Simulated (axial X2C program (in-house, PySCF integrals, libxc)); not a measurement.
# LrC: from the state search to constants, part 2 of 2

Computed with an in-house X2C program for linear molecules on PySCF integrals; all-electron X2C, Lr dyall-cv3z, C dyall-v3z. The steps go on from the part before.

### 9 PBE0, 2c

State followed: Ω = 3/2 (excess of +ω over −ω: ω = 3/2). The scan is laid around 2.262 Å, a first estimate of the minimum, and this SCF restarts from the orbitals of the search.

The SCF at the reference distance of 2.262 Å:

```text
two-component X2C + atomic mean field  PBE0
basis functions 257  fitting functions 1245  grid points 5083
iter        total energy     max residual
   1     -37693.504083952     1.08e-05
   2     -37693.504083956     6.18e-06
   3     -37693.504083956     5.11e-06
converged
one-electron -51188.29251844  Coulomb 14008.10851413  exact exchange -150.09303145  xc functional -461.89637716  nuclear repulsion 144.57626717  atomic mean-field constant -45.90693821
```

Along the bond, energies from the lowest point:

| R (Å) | E (eV) | μ (D) | HOMO (eV) | LUMO (eV) | iterations |
| --- | --- | --- | --- | --- | --- |
| 1.968 | 0.6015 | -2.41 | -5.22 | -2.75 | 18 |
| 2.058 | 0.2518 | -2.57 | -5.24 | -2.52 | 14 |
| 2.126 | 0.0985 | -2.75 | -5.26 | -2.36 | 13 |
| 2.194 | 0.0198 | -2.95 | -5.28 | -2.22 | 12 |
| 2.262 | 0.0000 | -3.18 | -5.31 | -2.09 | 3 |
| 2.341 | 0.0341 | -3.47 | -5.35 | -1.95 | 13 |
| 2.420 | 0.1138 | -3.78 | -5.37 | -1.83 | 13 |
| 2.522 | 0.2622 | -4.21 | -5.40 | -1.77 | 13 |
| 2.647 | 0.4861 | -4.76 | -5.41 | -1.86 | 13 |
| 2.828 | 0.8475 | -5.59 | -5.35 | -2.02 | 13 |

Dipoles are positive if C is the positive end.

Outer spinors at the reference distance:

```tsv
ω	occupied	ε (eV)	atomic character	λ mixture
1/2	yes	-16.55	76% Lr f, 17% C s, 2% Lr d	64% σ, 36% π
-5/2	yes	-16.49	100% Lr f	87% φ, 13% δ
5/2	yes	-16.48	100% Lr f	86% φ, 14% δ
3/2	yes	-16.41	100% Lr f	71% δ, 29% π
-3/2	yes	-16.41	100% Lr f	73% δ, 27% π
-1/2	yes	-16.39	99% Lr f	58% π, 42% σ
1/2	yes	-15.86	50% C s, 30% Lr f, 7% Lr d	77% σ, 23% π
7/2	yes	-13.91	100% Lr f	100% φ
-7/2	yes	-13.89	100% Lr f	100% φ
5/2	yes	-13.84	100% Lr f	86% δ, 14% φ
-1/2	yes	-13.84	96% Lr f, 3% C s	58% σ, 42% π
-5/2	yes	-13.81	100% Lr f	87% δ, 13% φ
3/2	yes	-13.81	100% Lr f	71% π, 29% δ
-3/2	yes	-13.76	100% Lr f	73% π, 27% δ
1/2	yes	-13.72	97% Lr f, 2% C s	59% σ, 41% π
-1/2	yes	-11.99	62% C s, 10% Lr d, 10% Lr s	99% σ, 1% π
1/2	yes	-7.52	69% C p, 19% Lr s, 4% Lr d	100% σ
-1/2	yes	-6.73	74% C p, 16% Lr d, 5% Lr p	99% π, 1% σ
3/2	yes	-6.65	76% C p, 16% Lr d, 3% Lr p	100% π
-1/2	yes	-5.65	66% Lr s, 14% C p, 12% Lr p	100% σ
1/2	yes	-5.31	57% Lr s, 20% Lr d, 13% C p	98% σ, 2% π
1/2	no	-2.09	48% C p, 40% Lr d, 9% Lr p	98% π, 2% σ
-3/2	no	-1.98	49% Lr d, 46% C p, 3% Lr p	96% π, 4% δ
-1/2	no	-1.89	44% C p, 37% Lr d, 8% Lr s	99% σ, 1% π
-1/2	no	-1.52	66% Lr p, 29% Lr d, 5% C p	82% π, 18% σ
```

PBE0 fields in the half plane through the axis: z from -2.4 to 4.5 Å across, distance from the axis 0.15 to 2.25 Å upwards; Lr lies at z = 0 and C at z = 2.262 Å; the ELF is damped to zero where the density is low.

log10 density (e/bohr³). Ten even steps from ' ' (-4.70 ) to '@' (2.15 ):
```
....::::::::::----::::::::::::::::........      
..::::::----------------::::::::::::::::....    
::::::------------------------------::::::....  
::::--------==========--------==--------::::....
::::------====++++++==================----::::..
::------====++******++======++++++++====--::::..
::------==++**######**++++++++++++++++==----::..
::----====++**%%@@%%**++++++++**##++++==----::..
```

ELF. Ten even steps from '0' (0.00 ) to '9' (0.91 ):
```
025899987642100000000000
158998876532111222110000
478876543321123454421000
687643222111246777653100
776421123211268898875310
764212355531279999987420
763113555552389669998520
753125567653397466998630
```

Re = 2.254 Å, ωe = 492 cm⁻¹, ωexe = 2.51 cm⁻¹, Be = 0.2891 cm⁻¹, De = 3.90 eV, μ = -3.15 D.

### 10 HF, 2c

Output at 2.262 Å:

```text
two-component X2C + atomic mean field  HF
basis functions 257  fitting functions 1245  grid points 5083
iter        total energy     max residual
   1     -37681.886801155     1.54e+00
   2     -37681.941934292     1.35e-02
   3     -37681.944518756     1.17e-02
   4     -37681.945823435     3.07e-03
   5     -37681.946413307     1.97e-03
   6     -37681.946802205     1.46e-03
   7     -37681.946935658     1.05e-03
   8     -37681.946998232     4.24e-04
   9     -37681.947016907     2.30e-04
  10     -37681.947027636     1.82e-04
  11     -37681.947036874     1.64e-04
  12     -37681.947047436     1.64e-04
  13     -37681.947053171     1.64e-04
  14     -37681.947047706     1.64e-04
  15     -37681.946987279     1.62e-04
  16     -37681.946895434     1.75e-04
  17     -37681.946859738     1.50e-04
  18     -37681.946805649     1.63e-04
  19     -37681.946752807     1.84e-04
  20     -37681.946905678     1.06e-04
  21     -37681.946890303     1.04e-04
  22     -37681.946877087     1.06e-04
  23     -37681.886801155     2.56e+00
  24     -37681.941976142     1.68e-02
  25     -37681.944589252     1.75e-01
  26     -37681.946338494     5.82e-02
  27     -37681.946740700     8.79e-03
  28     -37681.946949595     2.34e-02
  29     -37681.946993549     9.53e-03
  30     -37681.947015152     2.68e-03
  31     -37681.947025551     4.93e-03
  32     -37681.947046110     4.49e-03
  33     -37681.947079344     2.12e-03
  34     -37681.947138390     2.04e-03
  35     -37681.947185436     4.05e-03
  36     -37681.947247180     4.23e-03
  37     -37681.947263095     1.44e-03
  38     -37681.947274825     1.45e-03
  39     -37681.947281295     1.80e-03
  40     -37681.947283096     6.94e-04
  41     -37681.947283844     1.97e-04
  42     -37681.947284333     5.57e-04
  43     -37681.947284660     4.29e-04
  44     -37681.947284800     1.08e-04
  45     -37681.947284845     6.09e-05
  46     -37681.947284861     7.57e-05
  47     -37681.947284868     3.22e-05
  48     -37681.947284872     5.56e-06
  49     -37681.947284872     1.24e-05
  50     -37681.947284873     5.19e-06
  51     -37681.947284873     4.88e-07
converged
one-electron -51189.10674228  Coulomb 14009.08348989  exact exchange -600.59336145  xc functional 0.00000000  nuclear repulsion 144.57626717  atomic mean-field constant -45.90693821
```

Re = 2.326 Å, ωe = 476 cm⁻¹, ωexe = 2.8 cm⁻¹, Be = 0.2714 cm⁻¹, De = 3.33 eV, μ = -2.86 D.

### 11 BLYP, 2c

Output at 2.262 Å:

```text
two-component X2C + atomic mean field  BLYP
basis functions 257  fitting functions 1245  grid points 5083
iter        total energy     max residual
   1     -37696.745630764     5.85e-01
   2     -37696.753929217     2.39e-02
   3     -37696.740265631     4.74e-02
   4     -37696.756426609     9.27e-03
   5     -37696.755618933     1.35e-02
   6     -37696.757316044     9.52e-04
   7     -37696.757319549     8.35e-04
   8     -37696.757324665     3.16e-05
   9     -37696.757324691     1.78e-05
  10     -37696.757324695     5.04e-06
  11     -37696.757324695     7.56e-07
converged
one-electron -51185.85002684  Coulomb 14005.61862374  exact exchange 0.00000000  xc functional -615.19525056  nuclear repulsion 144.57626717  atomic mean-field constant -45.90693821
```

Re = 2.268 Å, ωe = 465 cm⁻¹, ωexe = 2.7 cm⁻¹, Be = 0.2857 cm⁻¹, De = 3.68 eV, μ = -3.55 D.

### 12 Correlated methods, 2c

Correlated methods: 21 electrons correlated (frozen shells, counted by type: Lr 6 s, 5 p, 3 d, 1 f; C 1 s), 317 virtual spinors in MP2, 110 natural virtuals in coupled cluster.

Output of the correlated part at 2.262 Å:

```text
correlated 21  virtual 317  natural virtual 110  E(MP2) -0.796209829  MP2 remainder -0.069008746
iter   CCSD correlation   residual
   1     -0.658658698   1.59e-01
   2     -0.681107880   6.79e-02
   3     -0.683008988   3.79e-02
   4     -0.682767229   1.95e-02
   5     -0.683783647   9.61e-03
   6     -0.683932828   3.85e-03
   7     -0.683895356   1.60e-03
   8     -0.683936571   8.09e-04
   9     -0.683898800   4.45e-04
  10     -0.683910659   2.35e-04
  11     -0.683905585   1.41e-04
  12     -0.683908849   8.26e-05
  13     -0.683908827   4.41e-05
  14     -0.683908811   2.48e-05
  15     -0.683908733   1.48e-05
  16     -0.683908771   7.69e-06
  17     -0.683908741   4.01e-06
  18     -0.683908775   2.18e-06
  19     -0.683908749   1.23e-06
  20     -0.683908769   7.69e-07
  21     -0.683908757   4.60e-07
(T) -0.014596947  T1 0.0425  D1 0.1500  max T2 0.130
```

MP2: No constants are quoted: the points don't follow one smooth fit.

CCSD: Re = 2.301 Å, ωe = 469 cm⁻¹, Be = 0.2775 cm⁻¹, De = 3.76 eV. T1 at Re = 0.029 (Lee–Taylor, the printed value over √2).

CCSD(T): Re = 2.295 Å, ωe = 468 cm⁻¹, Be = 0.2788 cm⁻¹, De = 3.67 eV. T1 at Re = 0.029 (Lee–Taylor, the printed value over √2).

### 13 A higher determinant, 2c

State: Ω = 1/2 (excess of +ω over −ω: 2 × ω = -1/2, ω = 3/2).

Output at the reference distance:

```text
two-component X2C + atomic mean field  PBE0
basis functions 257  fitting functions 1245  grid points 5083
iter        total energy     max residual
   1     -37693.483166080     3.50e-05
   2     -37693.483166125     4.95e-05
   3     -37693.483166158     8.28e-06
   4     -37693.483166169     6.93e-06
   5     -37693.483166177     2.77e-06
   6     -37693.483166177     1.36e-06
converged
one-electron -51188.36726279  Coulomb 14008.18110101  exact exchange -150.08272562  xc functional -461.88360774  nuclear repulsion 144.57626717  atomic mean-field constant -45.90693821
```

| R (Å) | E above the lowest PBE0 point (eV) |
| --- | --- |
| 1.968 | 1.150 |
| 2.058 | 0.799 |
| 2.126 | 0.652 |
| 2.194 | 0.581 |
| 2.262 | 0.569 |
| 2.341 | 0.611 |
| 2.420 | 0.697 |
| 2.522 | 0.851 |
| 2.647 | 1.078 |

Re = 2.244 Å, ωe = 499 cm⁻¹, ωexe = 2.61 cm⁻¹, Be = 0.2918 cm⁻¹, μ = -3.86 D. Te = 0.57 eV.

### 14 The 2c curves together

Energy (eV) of the followed determinant, 2c, from each level's lowest point:

| R (Å) | PBE0 | HF | MP2 | CCSD | CCSD(T) | BLYP |
| --- | --- | --- | --- | --- | --- | --- |
| 1.968 | 0.602 | 1.003 | 0.715 | n/a | n/a | 0.580 |
| 2.058 | 0.252 | 0.495 | 0.324 | 0.372 | 0.354 | 0.258 |
| 2.126 | 0.099 | 0.251 | 0.145 | 0.172 | 0.162 | 0.109 |
| 2.194 | 0.020 | 0.100 | 0.043 | 0.054 | 0.049 | 0.027 |
| 2.262 | 0.000 | 0.021 | 0.000 | 0.000 | 0.000 | 0.000 |
| 2.341 | 0.034 | 0.000 | 0.007 | 0.000 | 0.004 | 0.022 |
| 2.420 | 0.114 | 0.036 | 0.058 | 0.050 | 0.057 | 0.087 |
| 2.522 | 0.262 | 0.140 | 0.191 | 0.170 | 0.180 | 0.214 |
| 2.647 | 0.486 | 0.324 | 0.417 | n/a | n/a | 0.409 |
| 2.828 | 0.848 | 0.649 | 0.781 | n/a | n/a | 0.725 |

Time for the job: 21 min (1 thread of Arm Neoverse N1, shared host); peak memory 2.1 GiB.

### 15 Constants

This closing draws on all 2 parts.

Lowest determinant that the search found at its distance, spin-free: M_S = 3/2, Λ = 0 (beyond closed shells: σα, π+α, π-α).

Lowest determinant that the search found at its distance, 2c: Ω = 3/2 (excess of +ω over −ω: ω = 3/2).

```tsv
Hamiltonian	level	Re (Å)	ωe (cm⁻¹)	De (eV)	μ (D)
spin-free	PBE0	2.276	488	4.00	-3.33
spin-free	HF	2.346	471	3.43	-3.18
spin-free	MP2	2.287	484	3.90	n/a
spin-free	CCSD	2.308	478	3.93	n/a
spin-free	CCSD(T)	2.302	480	3.85	n/a
spin-free	BLYP	2.295	464	3.79	-3.70
2c	PBE0	2.254	492	3.90	-3.15
2c	HF	2.326	476	3.33	-2.86
2c	CCSD	2.301	469	3.76	n/a
2c	CCSD(T)	2.295	468	3.67	n/a
2c	BLYP	2.268	465	3.68	-3.55
```

Dipoles are positive if C is the positive end. No constants: 2c MP2 (the points don't follow one smooth fit).

Time per point (s) on 1 thread of Arm Neoverse N1, shared host (2c runs; CCSD comes with the CCSD(T) run); the times are rough: PBE0 3, HF 5.1, CCSD(T) 64, BLYP 1.

In words: At CCSD(T), going from spin-free to two-component changes Re by -7 mÅ, ωe by -2.3 %, which is small (part of it comes from the scalar share of the two-electron terms). De moves by -0.18 eV; both De rest on single-determinant atoms, which can miss part of an open shell's spin–orbit lowering.

De refers to Lr + C, each in the lowest determinant found, which need not be this curve's own limit. The state is a single determinant with fixed occupations, the lowest that a limited PBE0 search found. Dissociation energies refer to the lowest single-determinant-based atoms at the same level and basis. Density functionals use the spin component along the axis (collinear). Coupled cluster ran in a truncated set of natural virtual spinors; the MP2 energy of the rest was added. With several unpaired electrons one determinant need not be a pure state. With the outer-core shells frozen, correlated bond lengths of heavy atoms tend to come out a few hundredths of an ångström too long. T1 at Re is 0.029 (Lee–Taylor), above the customary mark of 0.02.

Time and hardware: 13 timed runs behind this (inputs of 2 atoms) needed 8.7 s to 7.5 min of wall time each (median 30 s), on one thread of Arm Neoverse N1. The machines were shared with other jobs.
